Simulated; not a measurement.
# Hf (fcc): from the first guess to the electronic structure, part 2 of 2

Task: find the zero-pressure cell of Hf (fcc) and describe its electrons.

unnamed code; DFT HSE06, scalar-relativistic, plane waves, PAW (the target; the first runs use scalar-relativistic PBE).

### 8 Bands and density of states at the final cell

This is Hf in the fcc structure; at room conditions it is hcp.

input.yaml

```yaml
crystal:
  lattice:
    - [0.0, 2.2556970818, 2.2556970818]
    - [2.2556970818, 0.0, 2.2556970818]
    - [2.2556970818, 2.2556970818, 0.0]
  atoms:
    - { symbol: Hf, position: [0.0, 0.0, 0.0] }
basis:
  ecutwfc: 420
  ecutrho_ratio: 4
kpoints:
  mp_grid: { grid: [8, 8, 8] }
  band_path:
    path:
      - [[0.0, 0.0, 0.0], [0.5, 0.0, 0.5], [0.625, 0.25, 0.625]]
      - [[0.375, 0.375, 0.75], [0.0, 0.0, 0.0], [0.5, 0.5, 0.5], [0.5, 0.25, 0.75], [0.5, 0.0, 0.5]]
    npoints: 4
hamiltonian:
  xc: hse06
scf:
  occupations: { method: gaussian, width: 0.05 }
  n_extra_bands: 7
output:
  forces: true
  stress: true
  eigenvalues: true
  populations: true
  dos: { projected: true, de: 0.02 }
  bader: false
```

Log:

```text
Warning: output.stress: scf.convergence.dr2_threshold = 1e-7 eV (the SCF's general default) is looser than the 1e-10 eV advised for a printed stress (1e-10 eV for each atom of the cell: 1). What an SCF threshold leaves in a stress goes as its square root, and in the free energy as the threshold itself, and one threshold admits the most on a small cell: of the crystals measured, under no hybrid functional and no lock of the moments, on runs that ended without the residual-converged pass, on stresses that held no estimate of that error, the worst erred by over 100 MPa in a component at 1e-7 eV an atom and by under 5 at 1e-10. Set scf.convergence.dr2_threshold to 1e-10 eV or tighter. The threshold is an SCF's pass mark: one that does not reach it within its budget of iterations ends unconverged, or closes short of it on a stop that the run arms, and scf.convergence.dr2_threshold's page says what that costs each kind of run
Warning: output.stress: scf.exx.energy_threshold = 1e-6 eV is looser than the 1e-8 eV advised for a stress under a hybrid functional (1e-8 eV for each atom of the cell: 1). Every SCF of the exchange loop can meet its threshold on dr2 while the loop round them stops early: no threshold on dr2 bounds what that leaves in the stress. Set scf.exx.energy_threshold to 1e-8 eV or tighter. The threshold is the loop's pass mark: a loop that does not reach it within its budget of cycles ends unconverged, and scf.exx.energy_threshold's page has the law
Warning: RAYON_NUM_THREADS=4 ignored (pool sized by the plan → 4); use --threads N
scf.n_extra_bands = 7 over 13 filled bands (N_el = 26.0): the run solves 20 bands
Engine: dft, aarch64-unknown-linux-gnu
Pseudopotentials: kind: paw
Pseudopotential: Hf, paw, valence charge 26, recommended cutoff 420 eV (normal), Hf.paw
Functional definition: HSE06
  parameter a = 0.25
  parameter omega = 0.11/bohr
  exchange = pbe_x - a*pbe_x_sr(omega) + a*exact_x_sr(omega)
  correlation = pbe_c
Crystal: 1 atoms, lattice volume = 22.955 Å³
Basis set: ecut = 420 eV, 459 PW (Γ), exchange–correlation on 48×48×48 points (8 copies of the dense FFT grid, shifted against one another)
Bands: 20, of which v1, the nominal top of the filled ones, is band 13 counted from 1 (12 counted from 0)
Symmetry: 48 space group operations
Space group: Fm-3m (ITA 225), of the structure as read, at distance tolerance 2.8e-5 Å
k-points: 29 of 512
Non-local potential: Hf, projectors of the file, l = 0: 3, l = 1: 2, l = 2: 2, l = 3: 3
PAW form: soft (Blöchl's): semilocal exchange-correlation on the pseudo side does not see the compensation charge
PAW frozen core: Hf, regenerated for the run's functional, and the local potential with it (the file was generated under x = pbe(κ = 0.804, μ = 0.2195149727645171), c = pbe(β = 0.06672455060314922))
PAW one-centre angular grid: Hf, 590 points (default); XC on 64 Gauss nodes
Initial density: superposition of atomic densities (neutral atoms: chi_scale 0, normalization atom), corrected by the library's trained network
Initial wavefunctions: pseudopotential atomic-orbital guess
Functional: x = pbe(κ = 0.804, μ = 0.2195149727645171), c = pbe(β = 0.06672455060314922), warm-up for x = pbe(κ = 0.804, μ = 0.2195149727645171) + 0.25 (exact − pbe) at short range (hse, ω = 0.20786987370883472 Å⁻¹), c = pbe(β = 0.06672455060314922); HSE06 as pw.x's `hse` composes it (authors' and Libxc's form: `xc: wpbeh`)
SCF iter   1: F=—  HF=-15721.278932 eV  |F-HF|=—  |Δ(HF+E_count)|=         —  Δρ=2.68e-3  dr2=1.18e-3  ethr=1.77e-3  ⟨swp⟩=6.6  Hψ=2254  notcnv=0
preconditioner: auto → none  [insulator: Δε(μ)=0.074 eV  Ē_g=22.319 eV  σ=0.050 eV  W_gap=0.50  n_scr=14 (ndim 8)  ℏωp=38.0 eV  f_vac=0.000  D(μ)=0.86/eV (n_scr^D=8)]
SCF iter   2: F=—  HF=-15721.278816 eV  |F-HF|=—  |Δ(HF+E_count)|=   1.15e-4  Δρ=1.15e-3  dr2=2.31e-4  ethr=4.54e-6  ⟨swp⟩=3.6  Hψ=1397  notcnv=0
SCF iter   3: F=—  HF=-15721.278839 eV  |F-HF|=—  |Δ(HF+E_count)|=   2.32e-5  Δρ=5.03e-4  dr2=2.71e-5  ethr=8.87e-7  ⟨swp⟩=3.0  Hψ=1259  notcnv=0
iter 4 solved again at ethr=3.64e-9 eV; its pass at ethr=1.04e-7 eV (dr2=9.47e-7 eV) is discarded
SCF iter   4: F=—  HF=-15721.278832 eV  |F-HF|=—  |Δ(HF+E_count)|=   7.76e-6  Δρ=1.27e-4  dr2=9.46e-7  ethr=3.64e-9  ⟨swp⟩=2.1  Hψ=2298  notcnv=0
SCF iter   5: F=—  HF=-15721.278833 eV  |F-HF|=—  |Δ(HF+E_count)|=   1.56e-6  Δρ=1.71e-5  dr2=1.91e-8  ethr=3.64e-9  ⟨swp⟩=3.0  Hψ=1015  notcnv=0
SCF iter   6: F=—  HF=-15721.278833 eV  |F-HF|=—  |Δ(HF+E_count)|=   3.20e-8  Δρ=2.21e-6  dr2=5.83e-10  ethr=7.34e-11  ⟨swp⟩=3.0  Hψ=1305  notcnv=0
SCF iter   7: F=-15721.278833 eV  HF=-15721.278833 eV  |F-HF|=7.28e-12  |Δ(HF+E_count)|=  2.76e-10  Δρ=1.94e-7  dr2=1.54e-12  ethr=2.24e-12  ⟨swp⟩=4.1  Hψ=1538  notcnv=0
SCF 1 converged in 7 iterations: F = -15721.278833 eV  dr2 = 1.54e-12
Initial density: handed on by an earlier stage of this run
Initial wavefunctions: those handed on with the density
Functional: x = pbe(κ = 0.804, μ = 0.2195149727645171) + 0.25 (exact − pbe) at short range (hse, ω = 0.20786987370883472 Å⁻¹), c = pbe(β = 0.06672455060314922); HSE06 as pw.x's `hse` composes it (authors' and Libxc's form: `xc: wpbeh`)
Exchange kernel: α = 0.2500, screened, ω = 0.2079 Å⁻¹, Wigner–Seitz truncation, v(0) = 1046.8168 eV·Å³, q-mesh 8×8×8, nearest image of the exchange supercell L = 25.52 Å, pair-density grid 12×12×12, without the augmentation charges, whose exchange is taken in its separable form by FFT convolution over the k-point mesh (sized by the pseudopotential files, 18×18×18 at the most), smooth part of the exact exchange by density-matrix convolution
Frozen-core exchange: fock
iter 1 solved again at ethr=1.83e-5 eV; its pass at ethr=1.00e-1 eV (dr2=4.75e-3 eV) is discarded
SCF iter   1: F=—  HF=-15721.501060 eV  |F-HF|=—  |Δ(HF+E_count)|=         —  Δρ=7.31e-3  dr2=5.73e-3  ethr=1.83e-5  ⟨swp⟩=4.2  Hψ=3135  notcnv=0
preconditioner: auto → none  [insulator: Δε(μ)=0.091 eV  Ē_g=26.099 eV  σ=0.050 eV  W_gap=0.52  n_scr=14 (ndim 8)  ℏωp=38.0 eV  f_vac=0.000  D(μ)=1.24/eV (n_scr^D=14)]
SCF iter   2: F=—  HF=-15721.458078 eV  |F-HF|=—  |Δ(HF+E_count)|=   4.30e-2  Δρ=6.38e-3  dr2=7.65e-3  ethr=1.83e-5  ⟨swp⟩=4.0  Hψ=1813  notcnv=0
preconditioner: auto → Kerker (q_TF=auto, 2.786 Å⁻¹)  [metal: Δε(μ)=0.025 eV  Ē_g=25.553 eV  σ=0.050 eV  W_gap=0.26  n_scr=14 (ndim 8)  ℏωp=38.0 eV  f_vac=0.000  D(μ)=1.18/eV (n_scr^D=14)]
SCF iter   3: F=—  HF=-15721.455783 eV  |F-HF|=—  |Δ(HF+E_count)|=   2.30e-3  Δρ=3.42e-3  dr2=2.86e-3  ethr=1.83e-5  ⟨swp⟩=3.0  Hψ=1195  notcnv=0
SCF iter   4: F=—  HF=-15721.454699 eV  |F-HF|=—  |Δ(HF+E_count)|=   1.08e-3  Δρ=8.00e-4  dr2=1.95e-3  ethr=9.00e-6  ⟨swp⟩=2.7  Hψ=1051  notcnv=0
SCF iter   5: F=—  HF=-15721.466630 eV  |F-HF|=—  |Δ(HF+E_count)|=   1.19e-2  Δρ=1.53e-3  dr2=4.97e-4  ethr=6.95e-7  ⟨swp⟩=4.1  Hψ=1591  notcnv=0
SCF iter   6: F=—  HF=-15721.466287 eV  |F-HF|=—  |Δ(HF+E_count)|=   3.43e-4  Δρ=4.50e-4  dr2=1.92e-4  ethr=6.95e-7  ⟨swp⟩=3.0  Hψ=1221  notcnv=0
SCF iter   7: F=—  HF=-15721.466858 eV  |F-HF|=—  |Δ(HF+E_count)|=   5.72e-4  Δρ=4.27e-4  dr2=4.03e-5  ethr=1.47e-7  ⟨swp⟩=3.0  Hψ=1126  notcnv=0
SCF iter   8: F=-15721.466880 eV  HF=-15721.466883 eV  |F-HF|=2.43e-6  |Δ(HF+E_count)|=   2.42e-5  Δρ=1.62e-4  dr2=6.04e-6  ethr=1.16e-7  ⟨swp⟩=2.0  Hψ=968  notcnv=0
SCF 2 stopped early in 8 iterations: F = -15721.466880 eV  dr2 = 6.04e-6
hybrid outer 1: dexx = +1.504e-2 eV, tail = 9.64e-4 eV
Exchange kernel: α = 0.2500, screened, ω = 0.2079 Å⁻¹, Wigner–Seitz truncation, v(0) = 1046.8168 eV·Å³, q-mesh 8×8×8, nearest image of the exchange supercell L = 25.52 Å, pair-density grid 12×12×12, without the augmentation charges, whose exchange is taken in its separable form by FFT convolution over the k-point mesh (sized by the pseudopotential files, 18×18×18 at the most), smooth part of the exact exchange by density-matrix convolution
Frozen-core exchange: fock
SCF iter   1: F=—  HF=-15721.466976 eV  |F-HF|=—  |Δ(HF+E_count)|=         —  Δρ=1.42e-4  dr2=2.05e-6  ethr=1.85e-5  ⟨swp⟩=2.0  Hψ=1160  notcnv=0
preconditioner: auto → none  [insulator: Δε(μ)=0.071 eV  Ē_g=25.709 eV  σ=0.050 eV  W_gap=0.67  n_scr=14 (ndim 8)  ℏωp=38.0 eV  f_vac=0.000  D(μ)=1.17/eV (n_scr^D=14)]
SCF iter   2: F=—  HF=-15721.466977 eV  |F-HF|=—  |Δ(HF+E_count)|=   1.18e-6  Δρ=6.48e-5  dr2=4.68e-7  ethr=7.50e-9  ⟨swp⟩=4.0  Hψ=1598  notcnv=0
SCF iter   3: F=—  HF=-15721.466977 eV  |F-HF|=—  |Δ(HF+E_count)|=   1.20e-7  Δρ=1.69e-5  dr2=3.04e-8  ethr=1.79e-9  ⟨swp⟩=3.1  Hψ=1047  notcnv=0
SCF iter   4: F=-15721.466977 eV  HF=-15721.466977 eV  |F-HF|=8.62e-10  |Δ(HF+E_count)|=   1.80e-8  Δρ=3.18e-6  dr2=2.16e-9  ethr=1.10e-10  ⟨swp⟩=3.2  Hψ=1547  notcnv=0  defer=1
SCF 3 converged in 4 iterations: F = -15721.466977 eV  dr2 = 2.16e-9
  Residual-converged pass: ⟨swp⟩=2.4  Hψ=965  notcnv=0  max |occ|·‖R‖ = 2.4e-6 eV (tolerance 2.4e-6 eV)  dr2=2.16e-9  dr2_onsite=4.62e-11  max |Δocc| = 6.3e-11
hybrid outer 2: dexx = +1.141e-6 eV, tail = 1.99e-7 eV, Δε = 8.97e-3 eV (about 5.57e-4 eV left of the loop's levels)
Exchange kernel: α = 0.2500, screened, ω = 0.2079 Å⁻¹, Wigner–Seitz truncation, v(0) = 1046.8168 eV·Å³, q-mesh 8×8×8, nearest image of the exchange supercell L = 25.52 Å, pair-density grid 12×12×12, without the augmentation charges, whose exchange is taken in its separable form by FFT convolution over the k-point mesh (sized by the pseudopotential files, 18×18×18 at the most), smooth part of the exact exchange by density-matrix convolution
Frozen-core exchange: fock
SCF iter   1: F=—  HF=-15721.466977 eV  |F-HF|=—  |Δ(HF+E_count)|=         —  Δρ=6.65e-6  dr2=2.50e-9  ethr=3.82e-9  ⟨swp⟩=3.6  Hψ=1236  notcnv=0
SCF iter   2: F=-15721.466977 eV  HF=-15721.466977 eV  |F-HF|=2.22e-10  |Δ(HF+E_count)|=   1.61e-9  Δρ=3.54e-6  dr2=6.62e-10  ethr=8.44e-12  ⟨swp⟩=4.0  Hψ=1421  notcnv=0
SCF 4 converged in 2 iterations: F = -15721.466977 eV  dr2 = 6.62e-10
  Residual-converged pass: ⟨swp⟩=2.0  Hψ=872  notcnv=0  max |occ|·‖R‖ = 2.2e-6 eV (tolerance 2.4e-6 eV)  dr2=6.61e-10  dr2_onsite=7.63e-11  max |Δocc| = 1.6e-12
hybrid outer 3: dexx = +2.268e-9 eV, tail = 1.78e-9 eV, Δε = 1.77e-4 eV (about 3.99e-5 eV left of the loop's levels), ΔF = 2.20e-29 eV/Å (tail 2.78e-29)
NSCF: frozen V_eff on 26 k-points
hybrid SCF converged: 3 outer / 14 inner (+7 warm-up), last move |dexx| = 2.27e-9 eV, tail = 1.78e-9 eV
Stability not checked: this state was not tested for a lower state beside it, because the functional holds exact exchange (a hybrid, or Hartree-Fock), whose exchange loop this test does not read (fock_operator; see scf.lower_state_search)
Free energy (F): -15721.466977 eV
Frozen-core exchange: fock
Harris-Foulkes:  -15721.466977 eV  (|F-HF|=2.22e-10)
Internal energy: -15721.465512 eV  (E = F + TS)
E sigma→0 (E₀):  -15721.466244 eV
Entropy (-TS):   -0.001465 eV (-1.465 meV/atom)
Fermi energy:    19.277127 eV
--- Per-component energies (eV) ---
  E_band       = -50.718045
  E_kinetic    = 419.055739
  E_local      = -5128.759395  (includes V_loc(G=0)·N_el)
  E_nonlocal   = -1259.487838
  E_hartree    = 2405.978496
  E_xc         = -235.965353
  E_vxc        = -208.889687  (∫ρ·V_xc dr)
  E_exx        = -114.412311  (= α·E_x^exact, valence–valence)
  E_paw        = -6862.686453  (= ΣΔE_a)
  E_vpaw       = 1544.229622  (= ΣTr[D̂ρ^β])
  E_aug_tail   = -0.000001  (compensation charges beyond the density's cutoff)
  E_ewald      = -4946.340418
  E_core_change = 1.152022  (= ΣΔE_core)
  E_smearing   = -0.001465  (= −TS)
  E_closure    = -0.000000  (closes the sum)
  Σ components = -15721.466977   (vs F -15721.466977, Δ=0.00e0)
--- Forces (eV/Å), atoms counted from 1 ---
  atom   1  Hf     0.00000000    -0.00000000    -0.00000000
  max |Σ_I F_I| component: 2.31e-29 eV/Å
--- Stress (GPa, compression-positive) ---
       -0.087120       0.000000      -0.000000
        0.000000      -0.087120       0.000000
        0.000000       0.000000      -0.087120
  P = ⅓ Tr σ = -0.0871 GPa (-0.871 kbar)
--- Band table (eV; the first three rows and the last of 29) ---
  k-point 0: bands = ["-46.1919", "-13.0499", "-13.0499", "-13.0499", "3.8648", "3.8823", "3.8823", "3.8823", "3.9496", "3.9496", "3.9496", "10.9215", "21.0244", "21.0244", "21.0244", "24.1379", "24.1379", "30.8882", "35.3870", "35.3870"]
  k-point 1: bands = ["-46.1822", "-13.1828", "-13.0655", "-13.0655", "3.8709", "3.8815", "3.8872", "3.8872", "3.9406", "3.9406", "3.9500", "11.5034", "20.3813", "21.2680", "21.2680", "23.8880", "23.8880", "32.0205", "33.5516", "36.4507"]
  k-point 2: bands = ["-46.1586", "-13.4933", "-13.1028", "-13.1028", "3.8701", "3.8960", "3.8972", "3.8972", "3.9219", "3.9219", "3.9509", "12.9992", "19.3042", "21.4493", "21.4493", "24.0402", "24.0402", "31.0373", "34.5484", "38.7978"]
  k-point 28: bands = ["-46.1032", "-13.5993", "-13.5993", "-13.3546", "3.8948", "3.8948", "3.8994", "3.9083", "3.9083", "3.9114", "3.9353", "17.1628", "18.6386", "18.6386", "22.1308", "26.7881", "28.8440", "29.2131", "29.2131", "33.6021"]
--- Löwdin populations: 1 site ---
  site symbol       q [e]
     0     Hf     25.8575
  spilling = 0.005479 (of n_electrons = 26.000000)
```

Run time: 97 s. Hardware: 4 threads of an Arm CPU, shared host; peak memory 1.3 GiB.

This gives: volume 22.955 Å³/atom, pressure -0.09 GPa, metallic.

Band energies at the corners of the path (eV from the Fermi level), the three nearest on each side:

```csv
point,filled,empty
Γ,-8.36,1.75 1.75 1.75
X,-3.69 -2.54,2.37
U,-2.50 -1.86,0.67 4.52 6.47
K,-2.50 -1.86,0.67 4.52 6.47
L,-4.22 -0.04,1.62 1.62 6.89
W,-2.11 -0.64 -0.64,2.85
```

Empty levels over 7.0 eV, where the set of bands solved is no longer complete, are left out.

Where fewer filled levels are listed, no further ones lie within 9 eV under the Fermi level in the band file.

Bands that cross the Fermi level on the path (counted from 0), with the number of crossings: 12: 3, 13: 4.

Counts of states by energy window, in eV from the Fermi level:

```csv
from,to,total,Hf 5d,Hf 6s
-7,-6,0.12,0.01,0.10
-6,-5,0.19,0.04,0.14
-5,-4,0.33,0.14,0.18
-4,-3,0.64,0.44,0.18
-3,-2,0.74,0.63,0.09
-2,-1,0.94,0.88,0.01
-1,0,0.99,0.83,0.06
0,1,1.13,0.99,0.06
1,2,0.73,0.63,0.05
2,3,0.90,0.89,0.00
3,4,1.03,0.96,0.03
4,5,0.71,0.65,0.03
5,6,0.83,0.76,0.03
```

The projection uses the shells of the potentials' files: it has no valence p orbitals on Hf, so such weight is missing from the shares.

### 9 Outcome

What follows sums up all 2 parts. Changes of volume or cell count from the first structure of part 1.

| quantity | value |
| --- | --- |
| space group | Fm-3m (No. 225) |
| conventional cell | a = 4.511 Å, b = 4.511 Å, c = 4.511 Å, α = 90.00°, β = 90.00°, γ = 90.00° |
| volume | 22.955 Å³/atom |
| pressure | -0.09 GPa |
| gap | none (metal) |
| states at the Fermi level | about 1 per eV per cell |

Over the 5 runs shown the cell moved from 22.45 to 22.95 Å³/atom, a change of +2.3 %, where the pressure is zero within 0.09 GPa. Bands cross the Fermi level, so it is a metal at this level; the largest share of the states at the Fermi level is Hf 5d (95 % of the projected weight). Spin–orbit coupling is left out, though the cell holds Hf; in elements this heavy it can shift levels and gaps by tenths of an eV. The program warned that the SCF threshold is loose for the stress of this hybrid run. For a metal under a hybrid functional this mesh is coarse.
